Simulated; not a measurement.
# SbRu: a trial structure relaxed, part 3 of 3

Aim: relax SbRu from this start, AuCd (B19) type (Pmma, No. 51), and see where it ends.

DFT PBE, scalar-relativistic, plane waves, PAW. The steps go on from the part before.

### Step 4. Full relaxation

input.yaml reads:

```yaml
crystal:
  lattice:
    - [4.6636032366, 0.0, 0.0]
    - [0.0, 3.172339675, 0.0]
    - [0.0, 0.0, 4.7679510598]
  atoms:
    - { symbol: Sb, position: [0.75, 0.0, 0.7421329522] }
    - { symbol: Sb, position: [0.25, 0.0, 0.2578670478] }
    - { symbol: Ru, position: [0.75, 0.5, 0.2209521394] }
    - { symbol: Ru, position: [0.25, 0.5, 0.7790478606] }
basis:
  ecutwfc: 420
kpoints:
  mp_grid: { grid: [10, 14, 10] }
hamiltonian:
  xc: pbe
scf:
  occupations: { method: gaussian, width: 0.1 }
output:
  forces: true
  stress: true
  eigenvalues: true
relax:
  adjacent_minimum: "off"
  f_tol: 0.01
  max_steps: 80
  cell: { stress_tol: 0.05 }
```

On the command line:

```console
> dft run input.yaml --threads 1 --pin off --max-ram 2560MiB --backend cpu --events-out ev --progress --plain --runs-dir out
```

Standard output:

```text
Warning: RAYON_NUM_THREADS=1 ignored (pool sized by the plan → 1); use --threads N
[... 9 set-up lines as earlier in the session ...]
Crystal: 4 atoms, lattice volume = 70.540 Å³
Basis set: ecut = 420 eV, 1403 PW (Γ), exchange–correlation on 64×48×64 points (8 copies of the dense FFT grid, shifted against one another)
Bands: 38, of which v1, the nominal top of the filled ones, is band 31 counted from 1 (30 counted from 0)
[... 1 set-up line as earlier in the session ...]
Space group: Pmma (ITA 51), of the structure as read, at distance tolerance 4.1e-5 Å
k-points: 288 of 1400
[... 8 set-up lines as earlier in the session ...]
SCF iter   1: F=—  HF=-24725.654420 eV  |F-HF|=—  |Δ(HF+E_count)|=         —  Δρ=9.12e-3  dr2=9.23e-2  ethr=1.77e-3  ⟨swp⟩=5.9  Hψ=42631  notcnv=0  defer=12
preconditioner: auto → Kerker (q_TF=auto, 2.670 Å⁻¹)  [metal: Δε(μ)=0.001 eV  Ē_g=18.259 eV  σ=0.100 eV  W_gap=0.01  n_scr=20 (ndim 8)  ℏωp=30.0 eV  f_vac=0.000  D(μ)=4.46/eV (n_scr^D=46)]
SCF iter   2: F=—  HF=-24725.644529 eV  |F-HF|=—  |Δ(HF+E_count)|=   9.89e-3  Δρ=4.64e-3  dr2=2.65e-2  ethr=1.49e-4  ⟨swp⟩=1.0  Hψ=13248  notcnv=0  defer=13
SCF iter   3: F=—  HF=-24725.640480 eV  |F-HF|=—  |Δ(HF+E_count)|=   4.05e-3  Δρ=8.00e-4  dr2=7.01e-4  ethr=4.28e-5  ⟨swp⟩=1.9  Hψ=11929  notcnv=0  defer=13
SCF iter   4: F=—  HF=-24725.640315 eV  |F-HF|=—  |Δ(HF+E_count)|=   1.66e-4  Δρ=1.43e-4  dr2=1.05e-5  ethr=1.13e-6  ⟨swp⟩=2.4  Hψ=17505  notcnv=0  defer=13
SCF iter   5: F=—  HF=-24725.640338 eV  |F-HF|=—  |Δ(HF+E_count)|=   2.34e-5  Δρ=5.78e-5  dr2=2.01e-6  ethr=1.70e-8  ⟨swp⟩=2.0  Hψ=17569  notcnv=0  defer=13
SCF iter   6: F=-24725.640338 eV  HF=-24725.640338 eV  |F-HF|=7.89e-9  |Δ(HF+E_count)|=   2.16e-7  Δρ=9.81e-6  dr2=5.44e-8  ethr=1.61e-10  ⟨swp⟩=7.5  Hψ=54183  notcnv=0
SCF 1 converged in 6 iterations: F = -24725.640338 eV  dr2 = 5.44e-8
relax step   1: F+E_penalty+E_count = -24725.64033805 eV  Δ(F+E_penalty+E_count) = +0.000e0 eV  max|allowed force component| = 3.425e-2 eV/Å  Δτ_max = 0.0000 Å  P = -0.171 GPa  Ω = 70.540 Å³  (6 SCF iters, dr2 threshold 1.00e-7 eV, accepted)
Crystal: 4 atoms, lattice volume = 70.381 Å³
Basis set: ecut = 420 eV, 1399 PW (Γ), exchange–correlation on 64×48×64 points (8 copies of the dense FFT grid, shifted against one another)
[... 2 set-up lines as earlier in the session ...]
iter 1 solved again at ethr=5.85e-6 eV; its pass at ethr=3.10e-3 eV (dr2=3.62e-3 eV) is discarded
SCF iter   1: F=—  HF=-24725.639147 eV  |F-HF|=—  |Δ(HF+E_count)|=         —  Δρ=3.15e-3  dr2=2.87e-3  ethr=5.85e-6  ⟨swp⟩=2.0  Hψ=59475  notcnv=0
preconditioner: auto → Kerker (q_TF=auto, 2.671 Å⁻¹)  [metal: Δε(μ)=0.004 eV  Ē_g=18.204 eV  σ=0.100 eV  W_gap=0.02  n_scr=20 (ndim 8)  ℏωp=30.0 eV  f_vac=0.000  D(μ)=4.65/eV (n_scr^D=46)]
SCF iter   2: F=—  HF=-24725.638810 eV  |F-HF|=—  |Δ(HF+E_count)|=   3.37e-4  Δρ=1.72e-3  dr2=1.12e-3  ethr=4.64e-6  ⟨swp⟩=1.0  Hψ=10944  notcnv=0
SCF iter   3: F=—  HF=-24725.638584 eV  |F-HF|=—  |Δ(HF+E_count)|=   2.26e-4  Δρ=2.16e-4  dr2=5.65e-5  ethr=1.81e-6  ⟨swp⟩=2.3  Hψ=13658  notcnv=0
SCF iter   4: F=—  HF=-24725.638616 eV  |F-HF|=—  |Δ(HF+E_count)|=   3.15e-5  Δρ=4.85e-5  dr2=1.03e-6  ethr=9.12e-8  ⟨swp⟩=2.0  Hψ=14688  notcnv=0
iter 5 did not close the SCF: its close was put off for the readings that it lacked (scf_convergence_deferred on its scf_iter line)
SCF iter   5: F=-24725.638616 eV  HF=-24725.638616 eV  |F-HF|=1.32e-8  |Δ(HF+E_count)|=   4.21e-8  Δρ=8.87e-6  dr2=5.04e-8  ethr=1.66e-9  ⟨swp⟩=2.7  Hψ=19346  notcnv=0
SCF iter   6: F=-24725.638616 eV  HF=-24725.638616 eV  |F-HF|=1.10e-9  |Δ(HF+E_count)|=   1.19e-9  Δρ=3.52e-6  dr2=5.39e-9  ethr=8.13e-11  ⟨swp⟩=2.3  Hψ=37722  notcnv=0
SCF 2 converged in 6 iterations: F = -24725.638616 eV  dr2 = 5.39e-9
relax step   2: F+E_penalty+E_count = -24725.63861561 eV  Δ(F+E_penalty+E_count) = +1.722e-3 eV  max|allowed force component| = 7.469e-2 eV/Å  Δτ_max = 0.0107 Å  P = +0.369 GPa  Ω = 70.381 Å³  energy of the carried Pulay correction = +6.887e-5 eV  (6 SCF iters, dr2 threshold 4.00e-7 eV, rejected (line search))
Crystal: 4 atoms, lattice volume = 70.557 Å³
iter 1 solved again at ethr=1.47e-6 eV; its pass at ethr=3.10e-3 eV (dr2=9.13e-4 eV) is discarded
SCF iter   1: F=—  HF=-24725.642551 eV  |F-HF|=—  |Δ(HF+E_count)|=         —  Δρ=1.78e-3  dr2=9.43e-4  ethr=1.47e-6  ⟨swp⟩=2.5  Hψ=58033  notcnv=0
preconditioner: auto → Kerker (q_TF=auto, 2.670 Å⁻¹)  [metal: Δε(μ)=0.006 eV  Ē_g=18.189 eV  σ=0.100 eV  W_gap=0.03  n_scr=20 (ndim 8)  ℏωp=30.0 eV  f_vac=0.000  D(μ)=4.64/eV (n_scr^D=46)]
SCF iter   2: F=—  HF=-24725.642422 eV  |F-HF|=—  |Δ(HF+E_count)|=   1.29e-4  Δρ=9.64e-4  dr2=3.48e-4  ethr=1.47e-6  ⟨swp⟩=1.0  Hψ=10944  notcnv=0
SCF iter   3: F=—  HF=-24725.642349 eV  |F-HF|=—  |Δ(HF+E_count)|=   7.24e-5  Δρ=1.35e-4  dr2=2.05e-5  ethr=5.61e-7  ⟨swp⟩=2.3  Hψ=15474  notcnv=0
SCF iter   4: F=—  HF=-24725.642378 eV  |F-HF|=—  |Δ(HF+E_count)|=   2.88e-5  Δρ=3.19e-5  dr2=4.96e-7  ethr=3.31e-8  ⟨swp⟩=2.0  Hψ=14660  notcnv=0
SCF iter   5: F=—  HF=-24725.642378 eV  |F-HF|=—  |Δ(HF+E_count)|=   2.03e-7  Δρ=6.64e-6  dr2=3.26e-8  ethr=8.00e-10  ⟨swp⟩=2.7  Hψ=18973  notcnv=0
SCF iter   6: F=—  HF=-24725.642378 eV  |F-HF|=—  |Δ(HF+E_count)|=   5.24e-9  Δρ=2.49e-6  dr2=2.88e-9  ethr=5.26e-11  ⟨swp⟩=2.0  Hψ=17426  notcnv=0
SCF iter   7: F=—  HF=-24725.642378 eV  |F-HF|=—  |Δ(HF+E_count)|=  2.47e-10  Δρ=5.87e-7  dr2=1.87e-10  ethr=4.65e-12  ⟨swp⟩=2.0  Hψ=17701  notcnv=0
SCF iter   8: F=-24725.642378 eV  HF=-24725.642378 eV  |F-HF|=1.46e-11  |Δ(HF+E_count)|=  1.46e-11  Δρ=1.61e-7  dr2=1.11e-11  ethr=1.00e-12  ⟨swp⟩=4.5  Hψ=39322  notcnv=0
SCF 3 converged in 8 iterations: F = -24725.642378 eV  dr2 = 1.11e-11
relax step   3: F+E_penalty+E_count = -24725.64237790 eV  Δ(F+E_penalty+E_count) = -2.040e-3 eV  max|allowed force component| = 5.993e-3 eV/Å  Δτ_max = 0.0043 Å  P = -0.088 GPa  Ω = 70.557 Å³  energy of the carried Pulay correction = -7.573e-6 eV  (8 SCF iters, accepted)
Crystal: 4 atoms, lattice volume = 70.461 Å³
iter 1 solved again at ethr=2.00e-8 eV; its pass at ethr=3.10e-3 eV (dr2=1.24e-5 eV) is discarded
SCF iter   1: F=—  HF=-24725.642402 eV  |F-HF|=—  |Δ(HF+E_count)|=         —  Δρ=1.49e-4  dr2=9.47e-6  ethr=2.00e-8  ⟨swp⟩=3.1  Hψ=51064  notcnv=0
preconditioner: auto → Kerker (q_TF=auto, 2.671 Å⁻¹)  [metal: Δε(μ)=0.004 eV  Ē_g=18.200 eV  σ=0.100 eV  W_gap=0.02  n_scr=20 (ndim 8)  ℏωp=30.0 eV  f_vac=0.000  D(μ)=4.62/eV (n_scr^D=46)]
SCF iter   2: F=—  HF=-24725.642434 eV  |F-HF|=—  |Δ(HF+E_count)|=   3.19e-5  Δρ=8.12e-5  dr2=2.83e-6  ethr=1.53e-8  ⟨swp⟩=1.0  Hψ=10944  notcnv=0
SCF iter   3: F=—  HF=-24725.642433 eV  |F-HF|=—  |Δ(HF+E_count)|=   4.81e-7  Δρ=1.21e-5  dr2=8.22e-8  ethr=4.56e-9  ⟨swp⟩=2.0  Hψ=13250  notcnv=0
iter 4 did not close the SCF: its close was put off for the readings that it lacked (scf_convergence_deferred on its scf_iter line)
SCF iter   4: F=-24725.642433 eV  HF=-24725.642433 eV  |F-HF|=2.12e-9  |Δ(HF+E_count)|=   9.36e-9  Δρ=2.28e-6  dr2=4.36e-9  ethr=1.33e-10  ⟨swp⟩=2.4  Hψ=14943  notcnv=0
iter 5 did not close the SCF: its close was put off for the readings that it lacked (scf_convergence_deferred on its scf_iter line)
SCF iter   5: F=-24725.642433 eV  HF=-24725.642433 eV  |F-HF|=2.62e-10  |Δ(HF+E_count)|=  6.08e-10  Δρ=7.30e-7  dr2=4.64e-10  ethr=7.03e-12  ⟨swp⟩=2.2  Hψ=16783  notcnv=0
SCF iter   6: F=-24725.642433 eV  HF=-24725.642433 eV  |F-HF|=1.82e-11  |Δ(HF+E_count)|=  1.09e-10  Δρ=1.90e-7  dr2=2.71e-11  ethr=1.00e-12  ⟨swp⟩=1.5  Hψ=30136  notcnv=0
SCF 4 converged in 6 iterations: F = -24725.642433 eV  dr2 = 2.71e-11
relax step   4: F+E_penalty+E_count = -24725.64243328 eV  Δ(F+E_penalty+E_count) = -5.538e-5 eV  max|allowed force component| = 2.188e-3 eV/Å  Δτ_max = 0.0011 Å  P = +0.119 GPa  Ω = 70.461 Å³  energy of the carried Pulay correction = +3.407e-5 eV  (6 SCF iters, dr2 threshold 5.11e-8 eV, accepted)
Crystal: 4 atoms, lattice volume = 70.512 Å³
iter 1 solved again at ethr=3.28e-9 eV; its pass at ethr=3.10e-3 eV (dr2=2.04e-6 eV) is discarded
SCF iter   1: F=—  HF=-24725.642403 eV  |F-HF|=—  |Δ(HF+E_count)|=         —  Δρ=5.71e-5  dr2=1.79e-6  ethr=3.28e-9  ⟨swp⟩=2.9  Hψ=50166  notcnv=0
preconditioner: auto → Kerker (q_TF=auto, 2.670 Å⁻¹)  [metal: Δε(μ)=0.004 eV  Ē_g=18.196 eV  σ=0.100 eV  W_gap=0.02  n_scr=20 (ndim 8)  ℏωp=30.0 eV  f_vac=0.000  D(μ)=4.61/eV (n_scr^D=46)]
SCF iter   2: F=—  HF=-24725.642435 eV  |F-HF|=—  |Δ(HF+E_count)|=   3.22e-5  Δρ=3.08e-5  dr2=5.45e-7  ethr=2.89e-9  ⟨swp⟩=1.0  Hψ=10945  notcnv=0
iter 3 did not close the SCF: its close was put off for the readings that it lacked (scf_convergence_deferred on its scf_iter line)
SCF iter   3: F=-24725.642435 eV  HF=-24725.642435 eV  |F-HF|=2.73e-8  |Δ(HF+E_count)|=   9.46e-8  Δρ=6.37e-6  dr2=4.53e-8  ethr=8.78e-10  ⟨swp⟩=2.0  Hψ=13181  notcnv=0
iter 4 did not close the SCF: its close was put off for the readings that it lacked (scf_convergence_deferred on its scf_iter line)
SCF iter   4: F=-24725.642435 eV  HF=-24725.642435 eV  |F-HF|=9.13e-10  |Δ(HF+E_count)|=   8.37e-9  Δρ=1.46e-6  dr2=1.77e-9  ethr=7.30e-11  ⟨swp⟩=2.0  Hψ=13996  notcnv=0
iter 5 did not close the SCF: its close was put off for the readings that it lacked (scf_convergence_deferred on its scf_iter line)
SCF iter   5: F=-24725.642435 eV  HF=-24725.642435 eV  |F-HF|=5.82e-11  |Δ(HF+E_count)|=  2.04e-10  Δρ=3.44e-7  dr2=1.02e-10  ethr=2.85e-12  ⟨swp⟩=2.0  Hψ=14254  notcnv=0
SCF iter   6: F=-24725.642435 eV  HF=-24725.642435 eV  |F-HF|=7.28e-12  |Δ(HF+E_count)|=  1.46e-11  Δρ=1.18e-7  dr2=6.68e-12  ethr=1.00e-12  ⟨swp⟩=1.7  Hψ=25148  notcnv=0
SCF 5 converged in 6 iterations: F = -24725.642435 eV  dr2 = 6.68e-12
relax step   5: F+E_penalty+E_count = -24725.64243480 eV  Δ(F+E_penalty+E_count) = -1.515e-6 eV  max|allowed force component| = 1.892e-3 eV/Å  Δτ_max = 0.0005 Å  P = +0.009 GPa  Ω = 70.512 Å³  energy of the carried Pulay correction = +1.191e-5 eV  (6 SCF iters, dr2 threshold 4.77e-8 eV, accepted)
[... 1 set-up line as earlier in the session ...]
iter 1 solved again at ethr=2.76e-8 eV; its pass at ethr=3.10e-3 eV (dr2=1.71e-5 eV) is discarded
SCF iter   1: F=—  HF=-24725.642400 eV  |F-HF|=—  |Δ(HF+E_count)|=         —  Δρ=1.56e-5  dr2=2.57e-8  ethr=2.76e-8  ⟨swp⟩=3.5  Hψ=74467  notcnv=0
SCF iter   2: F=—  HF=-24725.642432 eV  |F-HF|=—  |Δ(HF+E_count)|=   3.24e-5  Δρ=7.05e-6  dr2=4.26e-9  ethr=4.14e-11  ⟨swp⟩=2.1  Hψ=19968  notcnv=0
SCF iter   3: F=—  HF=-24725.642432 eV  |F-HF|=—  |Δ(HF+E_count)|=   1.28e-8  Δρ=1.45e-6  dr2=2.48e-10  ethr=6.87e-12  ⟨swp⟩=2.0  Hψ=14947  notcnv=0
iter 4 did not close the SCF: its close was put off for the readings that it lacked (scf_convergence_deferred on its scf_iter line)
SCF iter   4: F=-24725.642432 eV  HF=-24725.642432 eV  |F-HF|=7.28e-12  |Δ(HF+E_count)|=  6.18e-10  Δρ=1.81e-7  dr2=9.16e-12  ethr=1.00e-12  ⟨swp⟩=2.0  Hψ=18549  notcnv=0
iter 5 did not close the SCF: its close was put off for the readings that it lacked (scf_convergence_deferred on its scf_iter line)
SCF iter   5: F=-24725.642432 eV  HF=-24725.642432 eV  |F-HF|=3.64e-12  |Δ(HF+E_count)|=  7.28e-12  Δρ=5.32e-8  dr2=9.32e-13  ethr=1.00e-12  ⟨swp⟩=1.0  Hψ=10944  notcnv=0
iter 6 did not close the SCF: its close was put off for the readings that it lacked (scf_convergence_deferred on its scf_iter line)
SCF iter   6: F=-24725.642432 eV  HF=-24725.642432 eV  |F-HF|=1.09e-11  |Δ(HF+E_count)|=  1.46e-11  Δρ=9.93e-9  dr2=9.14e-14  ethr=1.00e-12  ⟨swp⟩=1.0  Hψ=10944  notcnv=0
iter 7 did not close the SCF: its close was put off for the readings that it lacked (scf_convergence_deferred on its scf_iter line)
SCF iter   7: F=-24725.642432 eV  HF=-24725.642432 eV  |F-HF|=0.00e0  |Δ(HF+E_count)|=  1.46e-11  Δρ=4.33e-9  dr2=8.91e-15  ethr=1.00e-12  ⟨swp⟩=1.0  Hψ=10944  notcnv=0
SCF iter   8: F=-24725.642432 eV  HF=-24725.642432 eV  |F-HF|=3.64e-12  |Δ(HF+E_count)|=  3.64e-12  Δρ=5.91e-10  dr2=1.94e-16  ethr=1.00e-12  ⟨swp⟩=2.0  Hψ=26266  notcnv=0
SCF 6 converged in 8 iterations: F = -24725.642432 eV  dr2 = 1.94e-16
relax step   6: F+E_penalty+E_count = -24725.64243238 eV  Δ(F+E_penalty+E_count) = +2.419e-6 eV  max|allowed force component| = 1.889e-3 eV/Å  Δτ_max = 0.0000 Å  P = +0.009 GPa  Ω = 70.512 Å³  stress off target by 3.27e-2 GPa  SCF on the basis re-selected at this cell (its energy is not comparable with the rows above)  (8 SCF iters)
basis re-selected at this cell: Δ(F+E_penalty+E_count) = +2.419e-6 eV, ΔP = +0.000 GPa vs the last step (what re-selecting the basis moved, of the pressure what is left beyond the Pulay correction that the steps carried, after the strain that the cell walked since its last selection, with what the two solves' SCF thresholds leave and, on support functions, any second-order correction that the steps lacked; it is no measure of the basis error at this ecutwfc). This SCF's stress stands 3.27e-2 GPa from its target on what of the cell is left free (relax.cell.stress_tol is 5.00e-2 GPa) and its largest allowed force component is 1.89e-3 eV/Å (relax.f_tol is 1.00e-2 eV/Å): within both
SCF converged after 8 iterations
Free energy (F): -24725.642432 eV
Harris-Foulkes:  -24725.642432 eV  (|F-HF|=3.64e-12)
Internal energy: -24725.619369 eV  (E = F + TS)
E sigma→0 (E₀):  -24725.630900 eV
Entropy (-TS):   -0.023064 eV (-5.766 meV/atom)
Fermi energy:    18.569711 eV
--- Per-component energies (eV) ---
  E_band       = -345.620170
  E_kinetic    = 1452.547085
  E_local      = -5280.235840  (includes V_loc(G=0)·N_el)
  E_nonlocal   = 1421.135304
  E_hartree    = 2089.078685
  E_xc         = -659.626738
  E_vxc        = -673.374283  (∫ρ·V_xc dr)
  E_paw        = -16079.618019  (= ΣΔE_a)
  E_vpaw       = -1443.849441  (= ΣTr[D̂ρ^β])
  E_aug_tail   = -0.000365  (compensation charges beyond the density's cutoff)
  E_ewald      = -7668.899480
  E_smearing   = -0.023064  (= −TS)
  E_closure    = 0.000000  (closes the sum)
  Σ components = -24725.642432   (vs F -24725.642432, Δ=0.00e0)
--- Forces (eV/Å), atoms counted from 1 ---
  atom   1  Sb    -0.00000000    -0.00000000     0.00047647
  atom   2  Sb     0.00000000     0.00000000    -0.00047647
  atom   3  Ru     0.00000000     0.00000000    -0.00188865
  atom   4  Ru    -0.00000000    -0.00000000     0.00188865
  max |Σ_I F_I| component: 0.00e0 eV/Å
--- Stress (GPa, compression-positive) ---
       -0.002294      -0.000000      -0.000000
       -0.000000      -0.002286       0.000000
       -0.000000       0.000000       0.032700
  P = ⅓ Tr σ = 0.0094 GPa (0.094 kbar)
--- Band table (eV; the first three rows and the last of 288) ---
  k-point 0: bands = ["-53.8927", "-53.8829", "-23.9845", "-23.9494", "-23.9269", "-23.9130", "-23.9082", "-23.8820", "-11.0148", "-10.9707", "-10.9643", "-10.9312", "-10.9195", "-10.9075", "-10.8961", "-10.8848", "-10.8783", "-10.8319", "5.2639", "8.4673", "13.4888", "13.7894", "15.0214", "15.0415", "15.1129", "16.8338", "16.8885", "17.5688", "17.6306", "17.6556", "17.8490", "18.8735", "19.3355", "19.7526", "20.1126", "21.0234", "23.1719", "24.4231"]
  k-point 1: bands = ["-53.8926", "-53.8830", "-23.9836", "-23.9483", "-23.9268", "-23.9132", "-23.9092", "-23.8835", "-11.0137", "-10.9716", "-10.9611", "-10.9295", "-10.9186", "-10.9069", "-10.8963", "-10.8853", "-10.8791", "-10.8351", "5.3316", "8.3981", "13.3230", "13.8157", "14.9943", "15.0076", "15.2932", "16.8474", "16.8538", "17.2859", "17.5025", "17.6380", "17.8563", "18.9238", "19.4791", "19.7166", "20.3356", "21.0893", "23.2462", "24.8209"]
  k-point 2: bands = ["-53.8923", "-53.8833", "-23.9808", "-23.9454", "-23.9264", "-23.9139", "-23.9120", "-23.8875", "-11.0104", "-10.9744", "-10.9520", "-10.9249", "-10.9160", "-10.9053", "-10.8970", "-10.8869", "-10.8818", "-10.8443", "5.5317", "8.1790", "13.0764", "13.8918", "14.9122", "14.9398", "15.5491", "16.6844", "16.7681", "16.8860", "17.2276", "17.5890", "17.8758", "19.0049", "19.6231", "19.7669", "20.8861", "21.4261", "23.4144", "25.8138"]
  k-point 287: bands = ["-53.8815", "-53.8815", "-24.0203", "-24.0203", "-23.9670", "-23.9670", "-23.8761", "-23.8761", "-10.9594", "-10.9594", "-10.9270", "-10.9270", "-10.9218", "-10.9218", "-10.9004", "-10.9004", "-10.8366", "-10.8366", "8.8533", "8.8533", "13.5519", "13.5519", "13.9302", "13.9302", "15.2716", "15.2716", "16.6341", "16.6341", "16.6949", "16.6949", "18.6035", "18.6035", "19.0329", "19.0329", "21.3072", "21.3072", "22.4633", "22.4633"]
--- Relaxed structure (5 steps of the walk, 4 accepted, 1 SCFs on fresh bases) ---
  F+E_penalty+E_count = -24725.64243238 eV   max|allowed force component| = 1.889e-3 eV/Å   (the final SCF, on the basis selected at the relaxed cell)
  cell:  # Å, volume = 70.5122 Å³
    - [4.6378394195465, -2.173790693336518e-34, 3.478065109338429e-33]
    - [-2.9573709905239387e-34, 3.1908852740383344, -8.280638773467029e-33]
    - [3.5558865930056216e-33, -1.2445603075519676e-32, 4.764721445683948]
  atoms:
    - { symbol: Sb, position: [0.7499999999999999, -1.0927814342255204e-33, 0.7427617912822195] }
    - { symbol: Sb, position: [0.24999999999999997, 1.0927814342255215e-33, 0.2572382087177804] }
    - { symbol: Ru, position: [0.7499999999999999, 0.4999999999999999, 0.22009766222764984] }
    - { symbol: Ru, position: [0.24999999999999997, 0.4999999999999999, 0.7799023377723501] }
```

Run time: 4.1 min. Hardware: 1 thread of Arm Neoverse V1, shared host; peak memory 0.77 GiB.

Step by step:

```
step  E - E(step 1) (eV/cell)  largest force component (eV/Å)  pressure (GPa)  volume (Å³)
   1                   0.0000                          0.0343           -0.17        70.54
   2                   0.0017                          0.0747            0.37        70.38
   3                  -0.0020                          0.0060           -0.09        70.56
   4                  -0.0021                          0.0022            0.12        70.46
   5                  -0.0021                          0.0019            0.01        70.51
   6                  -0.0021                          0.0019            0.01        70.51
```

Step 1 is the start. Step 6 repeats the geometry before it on a plane-wave basis chosen anew for that cell, so its energy need not be comparable with the rows above. Step 2 was tried and not accepted.

|  | before | after | change |
| --- | --- | --- | --- |
| a (Å) | 4.664 | 4.638 | -0.6 % |
| b (Å) | 3.172 | 3.191 | +0.6 % |
| c (Å) | 4.768 | 4.765 | -0.1 % |
| volume (Å³/atom) | 17.63 | 17.63 | 0.0 % |
| shortest distance (Å) | 2.780 | 2.778 | -0.1 % |
| space group (0.01 Å) | Pmma | Pmma | same |

Forces and stress were held to the start's 8 operations: a distortion of lower symmetry was not tested.

### Step 5. Variant: mp_grid.grid [5, 7, 5]

input.yaml reads:

```yaml
crystal:
  lattice:
    - [4.6378394195, 0.0, 0.0]
    - [0.0, 3.190885274, 0.0]
    - [0.0, 0.0, 4.7647214457]
  atoms:
    - { symbol: Sb, position: [0.75, 0.0, 0.7427617913] }
    - { symbol: Sb, position: [0.25, 0.0, 0.2572382087] }
    - { symbol: Ru, position: [0.75, 0.5, 0.2200976622] }
    - { symbol: Ru, position: [0.25, 0.5, 0.7799023378] }
basis:
  ecutwfc: 420
kpoints:
  mp_grid: { grid: [5, 7, 5] }
hamiltonian:
  xc: pbe
scf:
  occupations: { method: gaussian, width: 0.1 }
output:
  forces: true
  eigenvalues: true
  stress: true
```

On the command line:

```console
> dft run input.yaml --threads 1 --pin off --max-ram 2560MiB --backend cpu --events-out ev --progress --plain --runs-dir out
```

Standard output, shortened:

```text
Warning: RAYON_NUM_THREADS=1 ignored (pool sized by the plan → 1); use --threads N
[...]
[... 4 set-up lines as earlier in the session ...]
[...]
Crystal: 4 atoms, lattice volume = 70.512 Å³
[...]
--- Forces (eV/Å), atoms counted from 1 ---
  atom   1  Sb     0.00000000     0.00000000     0.01030029
  atom   2  Sb     0.00000000     0.00000000    -0.01030029
  atom   3  Ru     0.00000000     0.00000000    -0.03987641
  atom   4  Ru     0.00000000     0.00000000     0.03987641
[...]
--- Stress (GPa, compression-positive) ---
        0.097059       0.000000       0.000000
        0.000000       0.377467       0.000000
        0.000000       0.000000       0.395683
  P = ⅓ Tr σ = 0.2901 GPa (2.901 kbar)
--- Band table (eV; the first three rows and the last of 36) ---
[...]
```

Run time: 5.2 s. Hardware: 1 thread of Arm Neoverse V1, shared host; peak memory 0.36 GiB.

```
    run     ending  energy change  pressure (GPa)  gap (eV)  force (eV/Å)  cycles     time
 step 4  converged              0             0.0      0.00          0.00       -  4.1 min
variant  converged  +2.2 meV/atom             0.3      0.00          0.04       6    5.2 s
```

Changing the k-point mesh moves the energy by +2.2 meV/atom, and the largest force goes from 0.00 to 0.04 eV/Å. The energy is not variational in the mesh, so the sign tells nothing.

### Step 6. Results

What follows sums up all 3 parts. Changes of volume or cell count from the first structure of part 1.

Formation energies count from the elements, computed with the same settings in runs not shown here.

| quantity | value |
| --- | --- |
| cell | a = 4.638 Å, b = 3.191 Å, c = 4.765 Å, α = 90.00°, β = 90.00°, γ = 90.00° |
| space group | Pmma (No. 51) |
| volume | 17.63 Å³/atom |
| gap on the mesh | none (metal) |
| formation energy from the elements | +0.181 eV/atom |

In words: The space group stayed Pmma, and from the first guess the volume went from 18.20 to 17.63 Å³/atom. The formation energy of +0.18 eV/atom is positive, so the elements lie lower than this structure; another structure of the compound can lie lower. Spin-orbit coupling is left out for Sb.
